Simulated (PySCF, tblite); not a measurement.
# C7H7ClSe: geometry, infrared bands and NMR shifts

Wanted: the infrared bands and NMR shifts of C7H7ClSe (`C[Se]c1ccccc1Cl`), by calculation.

Computed with tblite 0.8.0 and PySCF 2.14.0, with density-fitted response routines of our own, on a single molecule in the gas phase. Atoms are numbered from 0 throughout.

## Step 1: The molecule as given

16 atoms, charge 0, multiplicity 1; geometry from: force field or distance geometry start.

Bonds of the start (Å): C0–Se1 1.95, Se1–C2 1.91, C2–C3 1.38, C3–C4 1.40, C4–C5 1.39, C5–C6 1.39, C6–C7 1.41, C7–Cl8 1.75, C7–C2 1.39, C0–H9 1.10, C0–H10 1.11, C0–H11 1.11, C3–H12 1.09, C4–H13 1.08, C5–H14 1.07, C6–H15 1.06.

## Step 2: Relaxing the molecule with GFN2-xTB

What the job is given:

```
{"job": {"kind": "relax", "xc": "GFN2-xTB", "basis": "xTB"}, "charge": 0, "multiplicity": 1}
C      3.136100     0.090100     0.246800
Se     1.744000     1.435100    -0.004800
C      0.024400     0.602200    -0.062200
C     -0.110200    -0.596800     0.605600
C     -1.332200    -1.271100     0.621900
C     -2.390800    -0.695100    -0.071800
C     -2.281200     0.506800    -0.752100
C     -1.044600     1.176300    -0.743000
Cl    -0.833200     2.698300    -1.587700
H      3.913900     0.311000    -0.493400
H      2.791600    -0.939400     0.017600
H      3.507800     0.122800     1.289300
H      0.732500    -1.018800     1.145900
H     -1.428400    -2.210600     1.138500
H     -3.350700    -1.171100    -0.089700
H     -3.086700     0.969300    -1.272200
```

Started as:

```sh
OMP_NUM_THREADS=1 python probes_run.py task.json out
```

This one command runs all jobs of the session in turn.

**Question.** This job is followed by: GFN2-xTB harmonic vibrations, gas phase; GIAO PBE0/pcSseg-1 NMR shielding, non-relativistic, gas phase. What will the session give for the following? strongest single infrared mode (GFN2-xTB); zero-point energy (GFN2-xTB); ¹³C shifts against TMS (PBE0/pcSseg-1); ¹H shifts against TMS (PBE0/pcSseg-1, means over atoms taken as alike); ⁷⁷Se shifts against Me2Se (PBE0/pcSseg-1); ³⁵Cl shifts against HCl (PBE0/pcSseg-1).

The runs gave:

| quantity | value |
| --- | --- |
| strongest single infrared mode (GFN2-xTB) | 573 cm⁻¹, 40 km/mol |
| zero-point energy (GFN2-xTB) | 71.8 kcal/mol |
| ¹³C shifts against TMS (PBE0/pcSseg-1) | 153.1, 141.5, 132.8, 132.1, 130.0, 129.9, 14.0 ppm |
| ¹H shifts against TMS (PBE0/pcSseg-1, means over atoms taken as alike) | 7.53, 7.47, 7.34, 7.15, 2.18 ppm |
| ⁷⁷Se shifts against Me2Se (PBE0/pcSseg-1) | 198 ppm |
| ³⁵Cl shifts against HCl (PBE0/pcSseg-1) | 244 ppm |

Relaxing lowered the energy by 0.312 eV in 96 steps; the close pair that moved most is C7–Cl8, from 1.753 to 1.722 Å. All 42 modes are real, so the xTB geometry is a minimum. The strongest single mode, at 573 cm⁻¹, moves mainly C0. GFN2-xTB is a fitted tight-binding method: band positions and strengths are rough. Its intensities can rank the bands wrongly. At PBE0/pcSseg-1: The largest span, 838 ppm, is at Se1, where the paramagnetic term is -1434 ppm. NICS(1)zz of -25 ppm above the planar ring from C2 marks a diatropic (aromatic) ring current. Spin-orbit coupling is left out, which matters for shieldings and couplings at and beside the heavy atoms.

Wall time with 16 atoms in the input: PBE0/pcSseg-1 NMR shielding in PySCF, 44 s, on one thread of Arm Neoverse V1. The hosts were shared with other jobs.
